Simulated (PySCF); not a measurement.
# C5H7FO: runs on many settings, part 2 of 3

PySCF 2.14.0. Atoms count from 0. The steps go on from the part before.

## 4. Spin-spin couplings: PBE0/aug-pcSseg-1 in water

Job settings and geometry (Å):

```
{"job": {"kind": "j", "xc": "PBE0", "basis": "aug-pcSseg-1", "solvent": "water", "scf": {"conv": 1e-07}}, "charge": 0, "multiplicity": 1}
C      3.254204     0.109179     0.389348
C      1.985385     0.424529     0.591862
O      0.971882    -0.327840     0.090982
C     -0.299226     0.061719     0.342659
C     -1.342979    -0.620905    -0.111471
C     -2.760814    -0.227573     0.143067
F     -2.849704     0.913476     0.901018
H      3.528108    -0.758869    -0.181674
H      4.041245     0.715799     0.793060
H      1.688064     1.296761     1.167003
H     -0.424207     0.962308     0.935590
H     -1.206809    -1.514118    -0.699483
H     -3.289489    -0.022533    -0.796873
H     -3.296338    -1.012406     0.692773
```

Method: PBE0/aug-pcSseg-1 indirect spin-spin coupling, non-relativistic, IEF-PCM water.

What it wrote:

```text
final grid: 116456 points
cycle   1  E = -369.2488685935  dE =  9.849e-01  |g| = 6.224e-01  |ddm| = 6.137e+00
cycle   2  E = -369.2066541404  dE =  4.221e-02  |g| = 8.163e-01  |ddm| = 1.768e+00
cycle   3  E = -369.3192833349  dE = -1.126e-01  |g| = 7.897e-02  |ddm| = 9.743e-01
cycle   4  E = -369.3202438202  dE = -9.605e-04  |g| = 3.293e-02  |ddm| = 1.444e-01
cycle   5  E = -369.3204539691  dE = -2.101e-04  |g| = 1.319e-02  |ddm| = 5.705e-02
cycle   6  E = -369.3204942198  dE = -4.025e-05  |g| = 2.942e-03  |ddm| = 1.951e-02
cycle   7  E = -369.3204961499  dE = -1.930e-06  |g| = 7.330e-04  |ddm| = 5.452e-03
cycle   8  E = -369.3204962391  dE = -8.922e-08  |g| = 2.210e-04  |ddm| = 1.070e-03
converged SCF energy = -369.3204962391

Indirect spin-spin couplings (Hz)
  i      j    bonds     total        FC       PSO       DSO        SD
  0 C    1 C    1    120.508   128.845    -8.518     0.180         -
  0 C    2 O    2     -8.872   -10.071     1.175     0.024         -
  0 C    3 C    3      4.211     4.177     0.140    -0.106         -
  0 C    4 C    4      0.779     0.695     0.151    -0.067         -
  0 C    5 C    5     -0.172    -0.177     0.052    -0.046         -
  0 C    7 H    1    163.238   161.762     0.846     0.630         -
  0 C    8 H    1    176.293   174.905     0.799     0.589         -
  0 C    9 H    2      1.596     2.865    -0.724    -0.546         -
  0 C   11 H    5     -0.394    -0.365     0.158    -0.186         -
  0 C   12 H    6      0.440     0.470     0.151    -0.180         -
  0 C   13 H    6      0.438     0.467     0.151    -0.180         -
  1 C    2 O    1      8.487     4.850     3.773    -0.135         -
  1 C    3 C    2      0.027     0.402    -0.337    -0.039         -
  1 C    4 C    3      4.002     3.927     0.170    -0.094         -
  1 C    5 C    4      0.346     0.338     0.059    -0.051         -
  1 C    6 F    5      0.172     0.181     0.060    -0.092     0.023
  1 C    7 H    2     -9.775    -8.057    -1.249    -0.469         -
  1 C    8 H    2      1.143     2.811    -1.218    -0.450         -
  1 C    9 H    1    182.032   181.132    -0.108     1.009         -
  1 C   10 H    3      5.341     5.467    -0.283     0.157         -
  1 C   12 H    5     -0.356    -0.324     0.187    -0.219         -
  1 C   13 H    5     -0.352    -0.319     0.187    -0.220         -
  2 O    3 C    1      6.190     2.949     3.384    -0.143         -
  2 O    4 C    2     -9.849   -10.764     0.907     0.007         -
  2 O    5 C    3     -3.115    -3.327     0.180     0.032         -
  2 O    6 F    4      0.994     0.747     0.107     0.105     0.035
  2 O    7 H    3     -3.036    -3.390     0.384    -0.031         -
  2 O    8 H    3    -10.261   -10.571     0.019     0.291         -
  2 O    9 H    2     -1.368    -1.686     0.122     0.196         -
  2 O   10 H    2     -1.079    -1.288     0.034     0.175         -
  2 O   11 H    3     -2.612    -2.874     0.319    -0.057         -
  2 O   12 H    4     -0.966    -0.994    -0.107     0.135         -
  2 O   13 H    4     -0.964    -0.993    -0.107     0.135         -
  3 C    4 C    1    130.526   138.796    -8.525     0.255         -
  3 C    5 C    2     -1.751    -1.727    -0.030     0.006         -
  3 C    6 F    3     14.019    16.239    -2.268     0.146    -0.098
  3 C    8 H    4      1.167     1.209     0.303    -0.345         -
  3 C    9 H    3      4.881     4.996    -0.277     0.162         -
  3 C   10 H    1    179.054   178.076    -0.203     1.181         -
  3 C   11 H    2     -9.604    -7.949    -1.305    -0.350         -
  3 C   12 H    3      7.917     8.007     0.211    -0.300         -
  3 C   13 H    3      7.919     8.008     0.213    -0.302         -
  4 C    5 C    1     69.292    70.592    -1.555     0.254         -
  4 C    6 F    2     11.648    14.438    -3.411    -0.054     0.674
  4 C    7 H    5     -0.414    -0.396     0.140    -0.158         -
  4 C    8 H    5     -0.227    -0.210     0.243    -0.260         -
  4 C   10 H    2     -0.380     1.023    -1.063    -0.340         -
  4 C   11 H    1    164.463   162.929     0.591     0.943         -
  4 C   12 H    2     -8.082    -7.940    -0.046    -0.095         -
  4 C   13 H    2     -8.059    -7.916    -0.048    -0.095         -
  5 C    6 F    1   -150.672  -202.417    30.037     0.733    20.975
  5 C    7 H    6      0.186     0.207     0.122    -0.142         -
  5 C    8 H    6      0.290     0.313     0.150    -0.172         -
  5 C   10 H    3      3.793     3.763     0.036    -0.006         -
  5 C   11 H    2      6.299     6.399     0.039    -0.139         -
  5 C   12 H    1    168.705   167.959    -0.233     0.980         -
  5 C   13 H    1    168.685   167.938    -0.233     0.980         -
  6 F   11 H    3     27.208    29.381     0.045    -2.085    -0.132
  6 F   12 H    2     40.180    35.014     9.695    -1.216    -3.314
  6 F   13 H    2     40.053    34.890     9.693    -1.215    -3.314
  7 H    8 H    2     -6.051    -5.927     3.617    -3.741         -
  7 H    9 H    3     11.446    12.230     2.562    -3.346         -
  7 H   10 H    5     -0.230    -0.052     1.203    -1.382         -
  7 H   11 H    6      0.234     0.254     0.152    -0.173         -
  7 H   12 H    7     -0.305    -0.232     0.474    -0.546         -
  7 H   13 H    7     -0.303    -0.231     0.473    -0.546         -
  8 H    9 H    3      5.718     6.033     0.350    -0.664         -
  8 H   10 H    5     -0.309    -0.193     0.719    -0.834         -
  8 H   11 H    6      0.200     0.322     0.807    -0.930         -
  8 H   12 H    7     -0.363    -0.271     0.586    -0.678         -
  8 H   13 H    7     -0.361    -0.269     0.586    -0.679         -
  9 H   11 H    5     -0.215    -0.037     1.227    -1.405         -
 10 H   11 H    3     10.555    11.353     2.334    -3.132         -
 10 H   12 H    4     -3.331    -3.118     1.069    -1.282         -
 10 H   13 H    4     -3.318    -3.104     1.079    -1.292         -
 11 H   12 H    3      2.578     2.627     0.529    -0.578         -
 11 H   13 H    3      2.604     2.652     0.518    -0.565         -
 12 H   13 H    2    -15.179   -14.956     2.047    -2.270         -
```

Wall time 58 s (1 thread of Arm Neoverse V2, shared host); peak memory 1 GiB.

The basis is not made for couplings: without tight functions at the nuclei these values are rough.

Key values: J(C1,H9) 182.0 Hz, J(C3,H10) 179.1 Hz, J(C0,H8) 176.3 Hz (means over like pairs).

## 5. Indirect couplings: B97-2/pcSseg-0 in benzene

Settings changed since step 4:

```diff
@@ -1,2 +1,2 @@
-{"job": {"kind": "j", "xc": "PBE0", "basis": "aug-pcSseg-1", "solvent": "water", "scf": {"conv": 1e-07}}, "charge": 0, "multiplicity": 1}
+{"job": {"kind": "j", "xc": "B97-2", "basis": "pcSseg-0", "solvent": "benzene"}, "charge": 0, "multiplicity": 1}
 C      3.254204     0.109179     0.389348
```

Level: B97-2/pcSseg-0 indirect spin-spin coupling, non-relativistic, IEF-PCM benzene.

What it wrote:

```text
coarse grid: 11944 points
cycle   1  E = -368.7599007843  dE =  9.315e-01  |g| = 5.942e-01  |ddm| = 3.755e+00
cycle   2  E = -368.7109472505  dE =  4.895e-02  |g| = 8.061e-01  |ddm| = 1.311e+00
cycle   3  E = -368.8275677534  dE = -1.166e-01  |g| = 4.920e-02  |ddm| = 6.985e-01
cycle   4  E = -368.8279957677  dE = -4.280e-04  |g| = 2.734e-02  |ddm| = 7.378e-02
cycle   5  E = -368.8281532707  dE = -1.575e-04  |g| = 8.709e-03  |ddm| = 3.062e-02
cycle   6  E = -368.8281716869  dE = -1.842e-05  |g| = 1.660e-03  |ddm| = 1.039e-02
cycle   7  E = -368.8281721710  dE = -4.841e-07  |g| = 1.009e-03  |ddm| = 2.778e-03
final grid: 116456 points
cycle   8  E = -368.7708813607  dE = -1.057e-05  |g| = 8.540e-03  |ddm| = 1.947e-02
cycle   9  E = -368.7708670283  dE =  1.433e-05  |g| = 1.240e-02  |ddm| = 1.695e-02
cycle  10  E = -368.7708918478  dE = -2.482e-05  |g| = 1.561e-03  |ddm| = 1.126e-02
cycle  11  E = -368.7708924055  dE = -5.577e-07  |g| = 1.160e-04  |ddm| = 1.680e-03
cycle  12  E = -368.7708924080  dE = -2.547e-09  |g| = 5.625e-05  |ddm| = 1.516e-04
cycle  13  E = -368.7708924088  dE = -7.581e-10  |g| = 1.254e-05  |ddm| = 5.898e-05
converged SCF energy = -368.7708924088

Indirect spin-spin couplings (Hz)
  i      j    bonds     total        FC       PSO       DSO        SD
  0 C    1 C    1    183.971   192.529    -8.750     0.193         -
  0 C    2 O    2    -20.097   -21.386     1.268     0.021         -
  0 C    3 C    3      8.220     8.246     0.077    -0.103         -
  0 C    4 C    4      1.243     1.196     0.113    -0.066         -
  0 C    5 C    5     -0.350    -0.333     0.029    -0.046         -
  0 C    7 H    1    164.857   163.182     0.947     0.728         -
  0 C    8 H    1    170.567   168.949     0.926     0.692         -
  0 C    9 H    2      1.506     3.072    -1.060    -0.506         -
  0 C   10 H    4     -0.415    -0.255     0.140    -0.300         -
  0 C   11 H    5     -0.551    -0.405     0.037    -0.183         -
  0 C   12 H    6      0.446     0.564     0.058    -0.177         -
  0 C   13 H    6      0.443     0.561     0.058    -0.177         -
  1 C    2 O    1     21.658    18.129     3.683    -0.153         -
  1 C    3 C    2      0.815     1.242    -0.394    -0.033         -
  1 C    4 C    3      7.756     7.756     0.091    -0.092         -
  1 C    5 C    4      0.681     0.696     0.034    -0.050         -
  1 C    6 F    5      0.288     0.311     0.042    -0.090     0.025
  1 C    7 H    2    -11.756    -9.833    -1.494    -0.429         -
  1 C    8 H    2      1.624     3.482    -1.442    -0.417         -
  1 C    9 H    1    178.503   177.095     0.312     1.096         -
  1 C   10 H    3      6.645     6.696    -0.217     0.166         -
  1 C   11 H    4     -0.193     0.033     0.102    -0.328         -
  1 C   12 H    5     -0.588    -0.445     0.071    -0.214         -
  1 C   13 H    5     -0.582    -0.439     0.071    -0.214         -
  2 O    3 C    1     19.460    15.969     3.653    -0.162         -
  2 O    4 C    2    -20.911   -21.932     1.016     0.005         -
  2 O    5 C    3     -6.343    -6.560     0.186     0.031         -
  2 O    6 F    4      1.100     0.952     0.069     0.097    -0.018
  2 O    7 H    3     -4.365    -4.715     0.381    -0.031         -
  2 O    8 H    3    -11.677   -12.166     0.211     0.279         -
  2 O    9 H    2     -0.925    -1.506     0.428     0.153         -
  2 O   10 H    2     -0.779    -1.300     0.388     0.133         -
  2 O   11 H    3     -4.086    -4.340     0.311    -0.056         -
  2 O   12 H    4     -1.308    -1.400    -0.038     0.130         -
  2 O   13 H    4     -1.304    -1.396    -0.038     0.130         -
  3 C    4 C    1    195.644   203.953    -8.574     0.265         -
  3 C    5 C    2     -1.690    -1.701     0.002     0.008         -
  3 C    6 F    3     28.358    30.747    -2.501     0.155    -0.043
  3 C    7 H    4     -0.200     0.036     0.095    -0.331         -
  3 C    8 H    4      1.194     1.424     0.106    -0.336         -
  3 C    9 H    3      6.182     6.232    -0.222     0.171         -
  3 C   10 H    1    178.399   176.898     0.245     1.255         -
  3 C   11 H    2    -12.163   -10.416    -1.434    -0.313         -
  3 C   12 H    3      8.526     8.751     0.062    -0.286         -
  3 C   13 H    3      8.527     8.752     0.063    -0.288         -
  4 C    5 C    1     97.646    98.706    -1.323     0.264         -
  4 C    6 F    2     38.954    39.829    -1.920    -0.010     1.056
  4 C    7 H    5     -0.546    -0.418     0.028    -0.157         -
  4 C    8 H    5     -0.453    -0.295     0.096    -0.255         -
  4 C    9 H    4     -0.382    -0.254     0.140    -0.268         -
  4 C   10 H    2     -0.227     1.318    -1.243    -0.303         -
  4 C   11 H    1    163.483   161.426     1.023     1.034         -
  4 C   12 H    2     -9.008    -8.971     0.027    -0.064         -
  4 C   13 H    2     -8.988    -8.950     0.026    -0.064         -
  5 C    6 F    1   -254.865  -314.015    35.824     0.895    22.432
  5 C    8 H    6      0.240     0.341     0.068    -0.169         -
  5 C   10 H    3      4.523     4.479     0.035     0.009         -
  5 C   11 H    2      4.810     4.868     0.057    -0.114         -
  5 C   12 H    1    156.096   154.758     0.259     1.078         -
  5 C   13 H    1    156.085   154.747     0.259     1.078         -
  6 F    7 H    7     -0.245     0.021     0.280    -0.548     0.003
  6 F    8 H    7     -0.225     0.041     0.186    -0.453     0.000
  6 F   10 H    4      2.750     2.314    -1.003     1.435     0.005
  6 F   11 H    3     24.754    26.520     0.428    -1.960    -0.234
  6 F   12 H    2     58.544    52.049    10.920    -0.904    -3.521
  6 F   13 H    2     58.580    52.082    10.923    -0.904    -3.521
  7 H    8 H    2     -6.023    -4.268     1.733    -3.488         -
  7 H    9 H    3      6.128     8.531     0.823    -3.226         -
  7 H   10 H    5     -0.877    -0.023     0.488    -1.342         -
  7 H   12 H    7     -0.526    -0.185     0.194    -0.535         -
  7 H   13 H    7     -0.525    -0.184     0.194    -0.534         -
  8 H    9 H    3      4.346     5.014    -0.112    -0.555         -
  8 H   10 H    5     -0.633    -0.124     0.297    -0.806         -
  8 H   11 H    6     -0.330     0.264     0.315    -0.909         -
  8 H   12 H    7     -0.619    -0.204     0.247    -0.662         -
  8 H   13 H    7     -0.618    -0.203     0.247    -0.662         -
  9 H   10 H    4      1.275    -0.254    -1.018     2.547         -
  9 H   11 H    5     -0.845    -0.009     0.530    -1.366         -
  9 H   12 H    6     -0.397     0.036     0.276    -0.709         -
  9 H   13 H    6     -0.398     0.036     0.277    -0.711         -
 10 H   11 H    3      5.466     7.659     0.824    -3.017         -
 10 H   12 H    4     -2.768    -1.982     0.433    -1.219         -
 10 H   13 H    4     -2.765    -1.973     0.437    -1.229         -
 11 H   12 H    3      1.802     2.007     0.272    -0.478         -
 11 H   13 H    3      1.831     2.029     0.267    -0.465         -
 12 H   13 H    2    -12.182   -11.259     1.059    -1.982         -
```

Wall time 8.5 s (1 thread of Arm Neoverse V2, shared host).

The basis is not made for couplings: without tight functions at the nuclei these values are rough.

This run: J(C5,F6) -254.9 Hz, J(C3,C4) 195.6 Hz, J(C0,C1) 184.0 Hz (means over like pairs).

(Part 2 of 3 ends here.)
